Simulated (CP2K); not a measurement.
# C2H6BGaO (SMILES O[B]1C[CH2][GaH]1): IPEA1-xTB

Aim: the vertical electron affinity of C2H6BGaO at IPEA1-xTB, from 2 runs. 

The results are computed with CP2K 2026.2.

## 1. The molecule

C2H6BGaO has 11 atoms, charge 0, and is taken as a singlet. As SMILES, `O[B]1C[CH2][GaH]1`. Geometry: a GFN2-xTB relaxation, a rough one for these elements and not checked as a minimum. This is one conformer, not always the lowest.

Bond lengths: O1–B2 1.316 Å, B2–C3 1.598 Å, C3–C4 1.555 Å, B2–Ga5 2.184 Å, C4–Ga5 2.097 Å, O1–H6 0.957 Å, C3–H7 1.090 Å, C3–H8 1.097 Å, C4–H9 1.093 Å, C4–H10 1.098 Å, Ga5–H11 1.696 Å. Some angles: O1–B2–C3 125.8°, O1–B2–Ga5 148.4°, C3–B2–Ga5 85.2°, B2–C3–C4 108.2°, C3–C4–Ga5 89.4°, B2–Ga5–C4 73.2°, B2–O1–H6 121.9°, B2–C3–H7 115.2°, B2–C3–H8 106.8°, C4–C3–H7 112.0°.

## 2. Energy and forces at IPEA1-xTB

Contents of qs.inp:

```
&GLOBAL
   PROJECT qs
   RUN_TYPE ENERGY_FORCE
   PRINT_LEVEL MEDIUM
&END GLOBAL
&FORCE_EVAL
   METHOD QS
   &DFT
      ! Quickstep
      &QS
         METHOD XTB
         EPS_DEFAULT 1.0E-10
         &XTB
            GFN_TYPE TBLITE
            &TBLITE
               METHOD IPEA1
            &END TBLITE
            CHECK_ATOMIC_CHARGES F
         &END XTB
      &END QS
      &POISSON
         PERIODIC NONE
         POISSON_SOLVER ANALYTIC
      &END POISSON
      &SCF
         SCF_GUESS ATOMIC
         EPS_SCF 1.0E-06
         MAX_SCF 150
         ADDED_MOS 2
         &DIAGONALIZATION
            ALGORITHM STANDARD
         &END DIAGONALIZATION
         &MIXING
            METHOD DIRECT_P_MIXING
            ALPHA 0.4
         &END MIXING
      &END SCF
      ! extra output
      &PRINT
         &MOMENTS
            PERIODIC F
            REFERENCE COM
            MAX_MOMENT 1
         &END MOMENTS
         &MO ON
            ENERGIES T
            OCCUPATION_NUMBERS T
            NDIGITS 6
            &EACH
               QS_SCF 0
            &END EACH
            ADD_LAST NUMERIC
         &END MO
         &HIRSHFELD OFF
         &END HIRSHFELD
      &END PRINT
   &END DFT
   ! atoms, cell and kinds
   &SUBSYS
      &CELL
         ABC 13 10.4 13.1
         PERIODIC NONE
      &END CELL
      &COORD
         UNIT bohr
         O     -3.8479170     0.9301232     2.3161617
         B     -2.0297926     0.3191747     0.7340830
         C      0.6867265    -0.7608604     1.4948112
         C      2.5575175    -0.1542017    -0.6879170
         Ga    -0.5251738     0.4324827    -3.1066909
         H     -5.4398979     1.5662995     1.7413826
         H      1.4007028    -0.1281234     3.3196819
         H      0.4928784    -2.8206241     1.6363327
         H      4.0250411    -1.5958548    -0.8734881
         H      3.5391358     1.6292085    -0.2832510
         H     -0.8592207     0.5824136    -6.2911061
      &END COORD
      &TOPOLOGY
         &CENTER_COORDINATES
         &END CENTER_COORDINATES
      &END TOPOLOGY
   &END SUBSYS
   ! extra output
   &PRINT
      &FORCES ON
      &END FORCES
   &END PRINT
&END FORCE_EVAL
```

The run is started by

```
$ OMP_NUM_THREADS=1 cp2k.psmp -i qs.inp -o qs.out
```

The program printed:

```text
CP2K| version string:                                       CP2K version 2026.2
[...]
 GLOBAL| Method name                                                        CP2K
[...]
 GLOBAL| Run type                                                   ENERGY_FORCE
[...]
                             - Atoms:                                         11
[...]
                             - Spherical basis functions:                     41
[...]
 Number of electrons:                                                         26
[...]
  *** SCF run converged in    16 steps ***
[...]
  Fermi energy:                                                -0.30659758159323
[...]
 TB_DIPOLE| Moment [Debye]         -0.73725673       0.15761420       0.29136852
 TB_DIPOLE| Derivative [a.u.]       0.00000000       0.00000000       0.00000000
[...]
 ENERGY| Total FORCE_EVAL ( QS ) energy [hartree]            -15.940411498111484
 FORCES| Atomic forces [hartree/bohr]
 FORCES|   Atom     x               y               z               |f|
 FORCES|      1  1.02211925E-02 -5.93013561E-03  7.94182868E-04   1.18435641E-02
 FORCES|      2 -6.41309682E-04  4.36486619E-03 -2.18465898E-02   2.22875934E-02
 FORCES|      3  1.29900249E-02 -7.09565199E-03  2.47274945E-02   2.88190563E-02
 FORCES|      4 -1.33171895E-02  6.18357818E-03 -7.77914996E-03   1.66162375E-02
 FORCES|      5 -9.09801637E-03  7.93558232E-03 -3.80043370E-02   3.98757696E-02
 FORCES|      6 -8.63143061E-03  4.19994774E-03  1.10303438E-04   9.59965219E-03
 FORCES|      7  2.79447267E-03  1.63943637E-03  7.36561765E-03   8.04668581E-03
 FORCES|      8  2.00869493E-04 -4.71406747E-03  1.13051909E-03   4.85189180E-03
 FORCES|      9 -1.79814026E-03 -2.17671907E-03 -2.37568583E-03   3.68989125E-03
 FORCES|     10  1.32413626E-03 -2.94433019E-04  2.30386154E-03   2.67353803E-03
 FORCES|     11  5.95539058E-03 -4.11240365E-03  3.35737835E-02   3.43449775E-02
 FORCES| Sum    -2.26381414E-16  1.87350135E-16 -1.66533454E-16
 FORCES| Total atomic force                                       3.37760283E-16
[...]
```

Run time: 0.49 s. Hardware: 1 thread of Arm Neoverse N1, shared host; peak memory 0.14 GiB.

## 3. The doublet anion, same level

Contents of qs.inp:

```
&GLOBAL
    PROJECT_NAME qs
    RUN_TYPE ENERGY_FORCE
    PRINT_LEVEL MEDIUM
&END GLOBAL

&FORCE_EVAL
    METHOD Quickstep
    &DFT
        CHARGE -1
        MULTIPLICITY 2
        UKS T
        ! Quickstep
        &QS
            METHOD XTB
            EPS_DEFAULT 1.0E-10
            &XTB
                GFN_TYPE TBLITE
                &TBLITE
                    METHOD IPEA1
                &END TBLITE
                CHECK_ATOMIC_CHARGES F
            &END XTB
        &END QS
        ! isolated system
        &POISSON
            PERIODIC NONE
            POISSON_SOLVER ANALYTIC
        &END POISSON
        &SCF
            SCF_GUESS ATOMIC
            EPS_SCF 1.0E-06
            MAX_SCF 150
            ADDED_MOS 2
            &DIAGONALIZATION
                ALGORITHM STANDARD
            &END DIAGONALIZATION
            &MIXING
                METHOD DIRECT_P_MIXING
                ALPHA 0.4
            &END MIXING
            &SMEAR ON
                METHOD FERMI_DIRAC
                ELECTRONIC_TEMPERATURE [K] 300
            &END SMEAR
        &END SCF
        &PRINT
            &MOMENTS
                PERIODIC F
                REFERENCE COM
                MAX_MOMENT 1
            &END MOMENTS
            &MO ON
                ENERGIES T
                OCCUPATION_NUMBERS T
                NDIGITS 6
                &EACH
                    QS_SCF 0
                &END EACH
                ADD_LAST NUMERIC
            &END MO
            &HIRSHFELD OFF
            &END HIRSHFELD
        &END PRINT
    &END DFT
    ! structure
    &SUBSYS
        ! box in angstrom
        &CELL
            ABC [angstrom] 13 10.4 13.1
            PERIODIC NONE
        &END CELL
        &COORD
            UNIT bohr
            O     -3.8479170     0.9301232     2.3161617
            B     -2.0297926     0.3191747     0.7340830
            C      0.6867265    -0.7608604     1.4948112
            C      2.5575175    -0.1542017    -0.6879170
            Ga    -0.5251738     0.4324827    -3.1066909
            H     -5.4398979     1.5662995     1.7413826
            H      1.4007028    -0.1281234     3.3196819
            H      0.4928784    -2.8206241     1.6363327
            H      4.0250411    -1.5958548    -0.8734881
            H      3.5391358     1.6292085    -0.2832510
            H     -0.8592207     0.5824136    -6.2911061
        &END COORD
        &TOPOLOGY
            &CENTER_COORDINATES
            &END CENTER_COORDINATES
        &END TOPOLOGY
    &END SUBSYS
    &PRINT
        &FORCES ON
        &END FORCES
    &END PRINT
&END FORCE_EVAL
```

The run is started by

```
$ OMP_NUM_THREADS=1 cp2k.psmp qs.inp > qs.out
```

The program printed:

```text
CP2K| version string:                                       CP2K version 2026.2
[...]
 GLOBAL| Method name                                                        CP2K
[...]
 GLOBAL| Run type                                                   ENERGY_FORCE
[...]
                             - Atoms:                                         11
[...]
                             - Spherical basis functions:                     41
[...]
 Number of electrons:                                                         14
[...]
  *** SCF run converged in    22 steps ***
[...]
  Fermi energy:                                                -0.13017711925933
[...]
 TB_DIPOLE| Moment [Debye]         -0.76780557       0.15583920       1.12815796
 TB_DIPOLE| Derivative [a.u.]       0.00000000       0.00000000       0.00000000
[...]
 ENERGY| Total FORCE_EVAL ( QS ) energy [hartree]            -16.140799998768106
 FORCES| Atomic forces [hartree/bohr]
 FORCES|   Atom     x               y               z               |f|
 FORCES|      1 -2.33019794E-02  5.42562455E-03  3.18380080E-02   3.98255998E-02
 FORCES|      2  3.05756891E-02 -1.82339197E-03 -8.59514840E-02   9.12461239E-02
 FORCES|      3  1.69477078E-02 -9.31613861E-03  2.98271759E-02   3.55482160E-02
 FORCES|      4 -1.14278999E-02  3.28194838E-03 -8.02459006E-03   1.43444110E-02
 FORCES|      5 -3.10378436E-02  1.19559266E-02 -2.05645118E-02   3.91048726E-02
 FORCES|      6 -6.10355624E-03  2.53492406E-03 -7.18660324E-04   6.64798552E-03
 FORCES|      7  6.56758365E-03  2.45481495E-03  1.09111687E-02   1.29696906E-02
 FORCES|      8  5.28949113E-03 -5.55440328E-03  3.91376434E-03   8.61090376E-03
 FORCES|      9  1.20951571E-03 -4.38008567E-03 -6.28052684E-04   4.58721363E-03
 FORCES|     10  3.93999394E-03 -1.08762288E-03  5.02667319E-03   6.47872820E-03
 FORCES|     11  7.34129785E-03 -3.49159610E-03  3.43705086E-02   3.53188018E-02
 FORCES| Sum     1.03216047E-16  1.14491749E-16  1.45716772E-16
 FORCES| Total atomic force                                       2.12120934E-16
[...]
```

Run time: 0.57 s. Hardware: 1 thread of Arm Neoverse N1, shared host; peak memory 0.14 GiB.

## 4. Outcome

Level: IPEA1-xTB.

| quantity | value |
| --- | --- |
| singlet C2H6BGaO: total energy | -15.94041 Eh |
| singlet C2H6BGaO: dipole moment (from atomic charges alone) | 0.81 D |
| singlet C2H6BGaO: HOMO energy | -11.28 eV |
| singlet C2H6BGaO: LUMO energy | -7.45 eV |
| singlet C2H6BGaO: HOMO–LUMO gap | 3.84 eV |
| singlet C2H6BGaO: largest force on an atom | 2.050 eV/Å |
| doublet anion: total energy | -16.14080 Eh |
| doublet anion: HOMO energy (highest over α and β) | -3.74 eV |
| doublet anion: LUMO energy (lowest over α and β) | -3.34 eV |
| doublet anion: largest force on an atom | 4.692 eV/Å |
| vertical electron affinity (to the doublet anion) | 5.453 eV |

**Reading.** At fixed nuclei the extra electron is bound by 5.45 eV (526 kJ/mol). The largest force (singlet C2H6BGaO) is 2.05 eV/Å: the shape isn't a stationary point for this species at this level. No empirical shift is applied, and without it xTB methods put this difference several eV too high. The dipole (singlet C2H6BGaO) comes from point charges on the atoms alone, without atomic dipoles, so it is partial.
